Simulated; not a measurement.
# ZrNbB2: from a guess to a relaxed structure, part 2 of 2

The task: take a trial cell of ZrNbB2 to zero force and stress.

DFT PBE, scalar-relativistic, plane waves, PAW.

## 4. Spin check on a coarse mesh

The input, input.yaml:

```yaml
crystal:
  lattice:
    - [2.8532899485, 0.0, 0.0]
    - [-1.4266449743, 2.4710215798, 0.0]
    - [0.0, 0.0, 9.4703762161]
  atoms:
    - { symbol: Zr, position: [0.0, 0.0, 0.5], spin: 1.0 }
    - { symbol: Nb, position: [0.0, 0.0, 0.0], spin: 1.0 }
    - { symbol: B, position: [0.0, 0.0, 0.7562756542] }
    - { symbol: B, position: [0.0, 0.0, 0.2437243458] }
basis:
  ecutwfc: 420
kpoints:
  mp_grid: { grid: [6, 6, 2] }
hamiltonian:
  xc: pbe
scf:
  occupations: { method: gaussian, width: 0.1 }
  lower_state_search: "off"
output:
  forces: true
  stress: true
  eigenvalues: true
  populations: true
magnetization:
  spin_polarized: true
```

Launch:

```
dft run input.yaml --threads 1 --pin off --max-ram 2560MiB --backend cpu --events-out ev --progress --plain --runs-dir out
```

What it wrote, cut to the lines that bear on the results:

```text
[...]
SCF converged after 26 iterations
Magnetization: -0.0000 μB (15.5000 up, 15.5000 down)
Absolute magnetization: 0.0000 μB (∫|ρ↑−ρ↓|, with the PAW one-centre terms)
Spin contamination: 0.0000 ħ² per cell (⟨S²⟩ above its minimum at these occupations)
Per-site moments (μB) at R_I (Å): [(-7.006779388905266e-7, 1.0011485798742237), (1.5692422643774596e-6, 0.9521165146964014), (-9.561653121542502e-7, 0.9521165146964014), (-9.561653121555673e-7, 0.9521165146964014)]
Free energy (F): -9041.569296 eV
[...]
E sigma→0 (E₀):  -9041.553428 eV
Entropy (-TS):   -0.031736 eV (-7.934 meV/atom)
Fermi energy:    11.011198 eV
[...]
--- Forces (eV/Å), atoms counted from 1 ---
  atom   1  Zr    -0.00000000     0.00000000     0.00000000
  atom   2  Nb     0.00000000    -0.00000000     0.00000000
  atom   3  B      0.00000000     0.00000000     0.09360363
  atom   4  B     -0.00000000    -0.00000000    -0.09360363
[...]
--- Stress (GPa, compression-positive) ---
        0.731172       0.000000       0.000000
        0.000000       0.731172      -0.000000
        0.000000      -0.000000      -0.643813
  P = ⅓ Tr σ = 0.2728 GPa (2.728 kbar)
--- Band table (eV; the first three rows and the last of 28) ---
  k-point 0 ↑: bands = ["-43.6747", "-37.1088", "-19.8517", "-18.9970", "-18.9970", "-15.2215", "-14.1304", "-14.1304", "2.2480", "3.3640", "6.4107", "7.6055", "8.5155", "9.7953", "11.6074", "11.6074", "12.8686", "12.8686", "14.0330", "14.0330", "15.9779"]
[...]
--- Löwdin populations: 4 sites ---
  site symbol       q [e]    m [muB]
     0     Zr     11.7062    -0.0000
     1     Nb     12.7138     0.0000
     2      B      3.2518    -0.0000
     3      B      3.2518    -0.0000
  spilling = 0.002466 (of n_electrons = 31.000000)
```

Run time: 6.3 s. Hardware: 1 thread of Intel Xeon Platinum 8259CL at 2.50GHz (Skylake/Cascade Lake), shared host; peak memory 0.41 GiB.

By site:

```
atom  Löwdin electrons
 Zr1             11.71
 Nb2             12.71
  B3              3.25
  B4              3.25
```

The same cell is solved with trial moments on Nb and Zr. The largest site moment that stays is 0.00 μB and the cell's total 0.00 μB. The workflow keeps spin only above 0.25 μB on a site, so the next run goes without spin.

## 5. Relaxation on the finer mesh

The end of the coarse run is made exact in the group found at a tolerance of 0.06 Å and reduced to its primitive cell.

The input, input.yaml:

```yaml
crystal:
  lattice:
    - [2.8532899485, 0.0, 0.0]
    - [-1.4266449743, 2.4710215798, 0.0]
    - [0.0, 0.0, 9.4703762161]
  atoms:
    - { symbol: Zr, position: [0.0, 0.0, 0.5] }
    - { symbol: Nb, position: [0.0, 0.0, 0.0] }
    - { symbol: B, position: [0.0, 0.0, 0.7562756542] }
    - { symbol: B, position: [0.0, 0.0, 0.2437243458] }
basis:
  ecutwfc: 420
kpoints:
  mp_grid: { grid: [18, 18, 6] }
hamiltonian:
  xc: pbe
scf:
  occupations: { method: gaussian, width: 0.1 }
output:
  forces: true
  stress: true
  eigenvalues: true
relax:
  adjacent_minimum: "off"
  f_tol: 0.01
  max_steps: 80
  cell: { stress_tol: 0.05 }
```

Launch:

```
dft run input.yaml --threads 1 --pin off --max-ram 2560MiB --backend cpu --events-out ev --progress --plain --runs-dir out
```

What it wrote, cut to the lines that bear on the results:

```text
Warning: RAYON_NUM_THREADS=1 ignored (pool sized by the plan → 1); use --threads N
[...]
[... 5 set-up lines as earlier in the session ...]
[...]
Crystal: 4 atoms, lattice volume = 66.771 Å³
Basis set: ecut = 420 eV, 1303 PW (Γ), exchange–correlation on 40×40×128 points (8 copies of the dense FFT grid, shifted against one another)
Bands: 20, of which v1, the nominal top of the filled ones, is band 16 counted from 1 (15 counted from 0)
[... 1 set-up line as earlier in the session ...]
Space group: P6/mmm (ITA 191), of the structure as read, at distance tolerance 4.1e-5 Å
k-points: 148 of 1944
[...]
  k-point 0: bands = ["-43.5493", "-37.2782", "-19.6933", "-18.8952", "-18.8952", "-15.3127", "-14.3416", "-14.3416", "2.3568", "3.5149", "6.4787", "7.6641", "8.4142", "9.9598", "11.7140", "11.7140", "12.6394", "12.6394", "14.1215", "14.1215"]
[...]
--- Relaxed structure (3 steps of the walk, 3 accepted, 1 SCFs on fresh bases) ---
  F+E_penalty+E_count = -9041.64780420 eV   max|allowed force component| = 4.064e-3 eV/Å   (the final SCF, on the basis selected at the relaxed cell)
  cell:  # Å, volume = 66.4466 Å³
    - [2.85523791012268, 2.8887231514527564e-11, -6.772668792414865e-35]
    - [-1.4276189550863572, 2.4727085640001873, 6.318986009106283e-35]
    - [-2.997228818135912e-34, 1.123960806800967e-34, 9.411464492512666]
  atoms:
    - { symbol: Zr, position: [-2.7420907269356276e-33, -4.059407824510849e-37, 0.5] }
    - { symbol: Nb, position: [7.194082606632906e-34, -4.059408228897851e-37, 0.0] }
    - { symbol: B, position: [1.0075285132573809e-33, 1.21782243168569e-36, 0.7568065146995241] }
    - { symbol: B, position: [1.0151539530149564e-33, -4.0594082634481325e-37, 0.24319348530047588] }
```

It took 44 s on 1 thread of Intel Xeon Platinum 8259CL at 2.50GHz (Skylake/Cascade Lake), shared host; peak memory 0.54 GiB.

Step by step:

| step | E - E(step 1) (eV/cell) | largest force component (eV/Å) | pressure (GPa) | volume (Å³) |
| --- | --- | --- | --- | --- |
| 1 | 0.0000 | 0.0874 | -0.79 | 66.77 |
| 2 | -0.0031 | 0.0026 | 0.41 | 66.33 |
| 3 | -0.0042 | 0.0041 | 0.02 | 66.45 |
| 4 | -0.0041 | 0.0041 | 0.02 | 66.45 |

Step 1 is the start. Step 4 repeats the geometry before it on a plane-wave basis chosen anew for that cell, so its energy need not be comparable with the rows above.

|  | before | after | change |
| --- | --- | --- | --- |
| a (Å) | 2.853 | 2.855 | +0.1 % |
| b (Å) | 2.853 | 2.855 | +0.1 % |
| c (Å) | 9.470 | 9.411 | -0.6 % |
| volume (Å³/atom) | 16.69 | 16.61 | -0.5 % |
| shortest distance (Å) | 2.308 | 2.289 | -0.8 % |
| space group (0.01 Å) | P6/mmm | P6/mmm | same |

Forces and stress were held to the start's 24 operations: a distortion of lower symmetry was not tested.

## 6. Changing settings: accuracy medium, ecutwfc left out

The input, input.yaml:

```yaml
crystal:
  lattice:
    - [2.8552379101, 0.0, 0.0]
    - [-1.4276189551, 2.472708564, 0.0]
    - [0.0, 0.0, 9.4114644925]
  atoms:
    - { symbol: Zr, position: [0.0, 0.0, 0.5] }
    - { symbol: Nb, position: [0.0, 0.0, 0.0] }
    - { symbol: B, position: [0.0, 0.0, 0.7568065147] }
    - { symbol: B, position: [0.0, 0.0, 0.2431934853] }
kpoints:
  mp_grid: { grid: [18, 18, 6] }
hamiltonian:
  xc: pbe
scf:
  occupations: { method: gaussian, width: 0.1 }
output:
  forces: true
  eigenvalues: true
  stress: true
accuracy: medium
```

Launch:

```
dft run input.yaml --threads 1 --pin off --max-ram 2560MiB --backend cpu --events-out ev --progress --plain --runs-dir out
```

What it wrote, cut to the lines that bear on the results:

```text
Warning: RAYON_NUM_THREADS=1 ignored (pool sized by the plan → 1); use --threads N
[...]
[... 5 set-up lines as earlier in the session ...]
[...]
Crystal: 4 atoms, lattice volume = 66.447 Å³
Basis set: ecut = 420 eV, 1303 PW (Γ), exchange–correlation on 40×40×128 points (8 copies of the dense FFT grid, shifted against one another)
Bands: 20, of which v1, the nominal top of the filled ones, is band 16 counted from 1 (15 counted from 0)
[... 2 set-up lines as earlier in the session ...]
k-points: 148 of 1944
[...]
SCF converged after 8 iterations
Free energy (F): -9041.647804 eV
[...]
E sigma→0 (E₀):  -9041.637621 eV
Entropy (-TS):   -0.020367 eV (-5.092 meV/atom)
Fermi energy:    11.036231 eV
[...]
--- Forces (eV/Å), atoms counted from 1 ---
  atom   1  Zr     0.00000000     0.00000000     0.00000000
  atom   2  Nb     0.00000000     0.00000000     0.00000000
  atom   3  B      0.00000000     0.00000000     0.00407090
  atom   4  B      0.00000000    -0.00000000    -0.00407090
[...]
--- Stress (GPa, compression-positive) ---
        0.045477       0.000000       0.000000
        0.000000       0.045477       0.000000
        0.000000       0.000000      -0.026108
  P = ⅓ Tr σ = 0.0216 GPa (0.216 kbar)
--- Band table (eV; the first three rows and the last of 148) ---
  k-point 0: bands = ["-43.5492", "-37.2781", "-19.6933", "-18.8952", "-18.8952", "-15.3127", "-14.3416", "-14.3416", "2.3567", "3.5148", "6.4787", "7.6641", "8.4142", "9.9598", "11.7140", "11.7140", "12.6394", "12.6394", "14.1215", "14.1215"]
[...]
```

Run time: 10 s. Hardware: 1 thread of Intel Xeon Platinum 8259CL at 2.50GHz (Skylake/Cascade Lake), shared host; peak memory 0.52 GiB.

```
    run     ending  energy change  pressure (GPa)  gap (eV)  force (eV/Å)  cycles  time
 step 5  converged              0             0.0      0.00          0.00       -  44 s
variant  converged   0.0 meV/atom             0.0      0.00          0.00       8  10 s
```

The changed keys (accuracy and ecutwfc) make no visible difference here (energy 0.0 meV/atom).

## 7. Summary of results

This closing draws on all 2 parts. Changes of volume or cell count from the first structure of part 1.

```
                              quantity                                                                       value
symmetry at the end (tolerance 0.05 Å)                                                space group P6/mmm (No. 191)
                     conventional cell  a = 2.855 Å, b = 2.855 Å, c = 9.411 Å, α = 90.00°, β = 90.00°, γ = 120.00°
                                volume                                                               16.61 Å³/atom
              energy over the elements                                                               +1.58 eV/atom
                       gap on the mesh                                                                none (metal)
```

What this shows: The space group P6/mmm (No. 191) is kept, and the volume per atom grows by 22.5 % from the first guess. With a positive formation energy it can't be a ground state. No finished test with a distortion of lower symmetry is shown, so the end may be a saddle point. Other magnetic orders were not searched.
